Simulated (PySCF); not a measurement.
# CeO₂⁻: structure of the valence singlet

Where does valence singlet CeO₂⁻ go from a bent start, is the end point a minimum, and what are its modes, charges and moments?

Method: PBE0, basis Ce lcecp-1-TZVP with ECP47, O def2-TZVP, scalar-relativistic core potentials, no spin–orbit coupling, density fitting; program: PySCF 2.14.0.

## Step 1: Starting geometry

3 atoms, charge -1, spin multiplicity 1.

Bond lengths: Ce1–O2 1.940 Å, Ce1–O3 1.940 Å. Angles: O2–Ce1–O3 110.0°.

```xyz
3
charge -1 multiplicity 1
Ce    0.0000    0.0000    0.0000
O     1.5892    0.0000    1.1127
O    -1.5892    0.0000    1.1127
```

## Step 2: First SCF at the start

The steps below are one call of a driver around PySCF. For each, scf.py gives the equivalent set-up of the SCF; relaxations use the driver's own optimiser. After this first run the driver tries any further starts and a stability analysis.

Input file scf.py:

```python
from pyscf import gto, scf, dft
mol = gto.M(atom='''
Ce     0.000000     0.000000     0.000000
O      1.589200     0.000000     1.112700
O     -1.589200     0.000000     1.112700''',
    basis={'Ce': 'lcecp-1-TZVP', 'O': 'def2-TZVP'},
    ecp={'Ce': 'lcecp-1-TZVP'},
    charge=-1, spin=0)
mf = dft.RKS(mol, xc='PBE0')
mf.grids.atom_grid = (50, 194)
aux = {'Ce': 'AutoAux', 'O': 'def2-universal-JKFIT'}  # AutoAux: made from the orbital basis by basis_set_exchange (get_aux=1)
mf = mf.density_fit(auxbasis=aux)
mf.conv_tol = 1e-08
mf.diis_space = 10
mf.max_cycle = 60
mf.verbose = 4
# dm0: spherical densities of the free atoms in this basis, scaled to the electron count
mf.kernel(dm0)
```

Launch:

```
> OMP_NUM_THREADS=2 python axn.py task.json out
```

Log:

```text
init E= -185.590720886687
  HOMO = -0.039571356785632  LUMO = 0.0809828139391655  gap/eV = 3.28045
cycle= 1 E= -182.499865184311  delta_E= 3.09  |g|= 0.699  |ddm|= 2.13
  HOMO = 0.084220054155354  LUMO = 0.119520355998471  gap/eV = 0.96057
cycle= 2 E= -178.735535644224  delta_E= 3.76  |g|=  3.8  |ddm|= 3.69
  HOMO = 0.00279822399106146  LUMO = 0.0808807104525897  gap/eV = 2.12473
cycle= 3 E= -182.625473230447  delta_E= -3.89  |g|= 0.171  |ddm|= 3.38
  HOMO = 0.02390834617475  LUMO = 0.0901918514956961  gap/eV = 1.80367
cycle= 4 E= -182.630035088836  delta_E= -0.00456  |g|= 0.109  |ddm|= 0.351
  HOMO = 0.011522715963836  LUMO = 0.0888922475599685  gap/eV = 2.10533
cycle= 5 E= -182.632672348048  delta_E= -0.00264  |g|= 0.0321  |ddm|= 0.116
  HOMO = 0.0063182498368624  LUMO = 0.0886859929311186  gap/eV = 2.24134
cycle= 6 E= -182.632928217437  delta_E= -0.000256  |g|= 0.00417  |ddm|= 0.0279
  HOMO = 0.00686079091065039  LUMO = 0.0889748235479644  gap/eV = 2.23444
cycle= 7 E= -182.632932533287  delta_E= -4.32e-06  |g|= 0.00113  |ddm|= 0.00769
  HOMO = 0.00675442466639044  LUMO = 0.0888612653049563  gap/eV = 2.23424
cycle= 8 E= -182.632932832566  delta_E= -2.99e-07  |g|= 0.00012  |ddm|= 0.00139
  HOMO = 0.00677255400923339  LUMO = 0.0888677990059819  gap/eV = 2.23393
cycle= 9 E= -182.632932835882  delta_E= -3.32e-09  |g|= 4.11e-05  |ddm|= 0.000197
  HOMO = 0.00678968699651768  LUMO = 0.0888689802501048  gap/eV = 2.23349
Extra cycle  E= -182.632932834152  delta_E= 1.73e-09  |g|= 0.000105  |ddm|= 0.000109
converged SCF energy = -182.632932834152
```

This step, with its further starts and checks, ran for 3.9 s (2 threads of Arm Neoverse V1, shared host).

The test of internal stability found no lower closed-shell solution.

## Step 3: Relaxing the valence singlet from the bent start

The program finds C2v symmetry in the start, which this walk keeps. The walk stops when the largest gradient is under 0.0003 Eh/bohr and the energy has settled too.

scf.py: that of step 2 with these lines changed.

```diff
@@ -3,3 +3,3 @@
-Ce     0.000000     0.000000     0.000000
-O      1.589200     0.000000     1.112700
-O     -1.589200     0.000000     1.112700''',
+Ce     0.000000     0.000000    -0.207074
+O      1.589200     0.000000     0.905626
+O     -1.589200     0.000000     0.905626''',
@@ -17,2 +17 @@
-# dm0: spherical densities of the free atoms in this basis, scaled to the electron count
-mf.kernel(dm0)
+mf.kernel()
```

Energy and gradient, step by step:

```csv
step,energy (Eh),change (kJ/mol),largest symmetric gradient (Eh/bohr)
0,-182.632933,0.00,0.03708
1,-182.635707,-7.28,0.00513
2,-182.635862,-7.69,0.00123
3,-182.635893,-7.77,0.00097
4,-182.635898,-7.78,0.00041
5,-182.635898,-7.79,0.00005
```

The walk took 15 s.

Geometry (Å) and forces (eV/Å) at some steps:

```
step 0
Ce   0.000   0.000  -0.207   0.000   0.000  -1.907
O    1.589   0.000   0.906   1.226   0.000   0.953
O   -1.589   0.000   0.906  -1.226   0.000   0.953
step 1
Ce   0.000   0.000  -0.235   0.000   0.000  -0.262
O    1.610   0.000   0.919   0.264   0.000   0.131
O   -1.610   0.000   0.919  -0.264   0.000   0.131
step 3
Ce   0.000   0.000  -0.227   0.000   0.000   0.050
O    1.635   0.000   0.915  -0.006   0.000  -0.025
O   -1.635   0.000   0.915   0.006   0.000  -0.025
step 5
Ce   0.000   0.000  -0.222   0.000   0.000   0.003
O    1.640   0.000   0.913  -0.002   0.000  -0.001
O   -1.640   0.000   0.913   0.002   0.000  -0.001
```

End point (C2v, 5 steps, 7.8 kJ/mol gained): Ce–O 1.994 Å (×2); O–Ce–O 110.6°.

## Step 4: Frequencies

On the finer grid the gradient is checked again; gradients at displacements of ±0.02 bohr then give force constants and infrared intensities.

scf.py: that of step 3 with these lines changed.

```diff
@@ -3,3 +3,3 @@
-Ce     0.000000     0.000000    -0.207074
-O      1.589200     0.000000     0.905626
-O     -1.589200     0.000000     0.905626''',
+Ce     0.000000     0.000000    -0.208438
+O      1.642900     0.000000     0.922702
+O     -1.642900     0.000000     0.922702''',
@@ -10 +10 @@
-mf.grids.atom_grid = (50, 194)
+mf.grids.atom_grid = (75, 302)
@@ -13 +13 @@
-mf.conv_tol = 1e-08
+mf.conv_tol = 1e-10
```

This SCF starts from the last density.

SCF at the final geometry:

```text
init E= -182.636205161436
  HOMO = 0.00452706912277894  LUMO = 0.0841618888908897  gap/eV = 2.16697
cycle= 1 E= -182.636205161421  delta_E= 1.54e-11  |g|= 9.15e-06  |ddm|= 7.42e-06
  HOMO = 0.00452946576669191  LUMO = 0.0841615512899452  gap/eV = 2.16690
Extra cycle  E= -182.636205161284  delta_E= 1.37e-10  |g|= 2.76e-05  |ddm|= 2.07e-05
converged SCF energy = -182.636205161284
```

The whole step took 34 s.

Geometry: C2v; Ce–O 1.995 Å (×2); O–Ce–O 110.9°.

Harmonic modes (main isotopes):

```
symmetry  ω (cm⁻¹)  IR (km/mol)
      a1       206          5.9
      b2       611          413
      a1       696         94.1
```

Every mode is real; the point is a minimum.

Properties at this point:

```
Dipole moment about the centre of mass                          : 9.35 D
Highest occupied level                                          : 0.12 eV
Lowest empty level                                              : 2.29 eV
Rotational constants                                            : 0.506, 0.1952, 0.1409 cm⁻¹
Zero-point energy                                               : 9.0 kJ/mol
Principal polarisabilities                                      : 44.4, 79.4, 83.9 bohr³
Principal traceless quadrupole moments about the centre of mass : -25.03, 4.45, 20.58 D Å
Entropy at 298.15 K and 1 bar                                   : 280.6 J/(mol K)
Heat capacity Cp at 298.15 K                                    : 48.6 J/(mol K)
Enthalpy at 298.15 K above 0 K                                  : 12.07 kJ/mol
Rotational symmetry number                                      : 2
```

Populations by atom (charges in e):

```csv
atom,Mulliken,Löwdin,polar tensor,Mayer order to Ce1
Ce1,0.71,0.38,1.31,–
"O2,3",-0.86,-0.69,-1.16,1.73
```

Mulliken populations on Ce1 (outside its core potential): s 2.05, p 6.19, d 1.91, f 0.13.

## Step 5: Would spin polarisation lower it?

At the lowest minimum the closed shell is tested against spin polarisation, on the (50, 194) grid. It is stable.

## Step 6: Summary of results

```
                            quantity                                        value
                             minimum  valence singlet (4f shell in the core), C2v
                            geometry             Ce–O 1.995 Å (×2); O–Ce–O 110.9°
                  wavenumbers (cm⁻¹)                 206 (a1), 611 (b2), 696 (a1)
      dipole moment (centre of mass)                                       9.35 D
highest occupied, lowest empty level                                0.12, 2.29 eV
          polar-tensor charge of Ce1                                      +1.31 e
                   zero-point energy                                   9.0 kJ/mol
                 entropy at 298.15 K                              280.6 J/(mol K)
```

The molecule stays C2v, as typed, and the end point is a minimum. In the infrared the band at 611 cm⁻¹ (b2, stretch) leads. Only this shape and spin were tried, so other structures or states may lie lower. A highest occupied level above zero is common for anions with such functionals; it warns that the extra electron is poorly described. The 4f shell sits in the core potential, so its spin is not counted. The basis has no diffuse functions, which an anion would want. Spin–orbit coupling is left out.

The search up to here ran for 56 s (2 threads of Arm Neoverse V1, shared host).
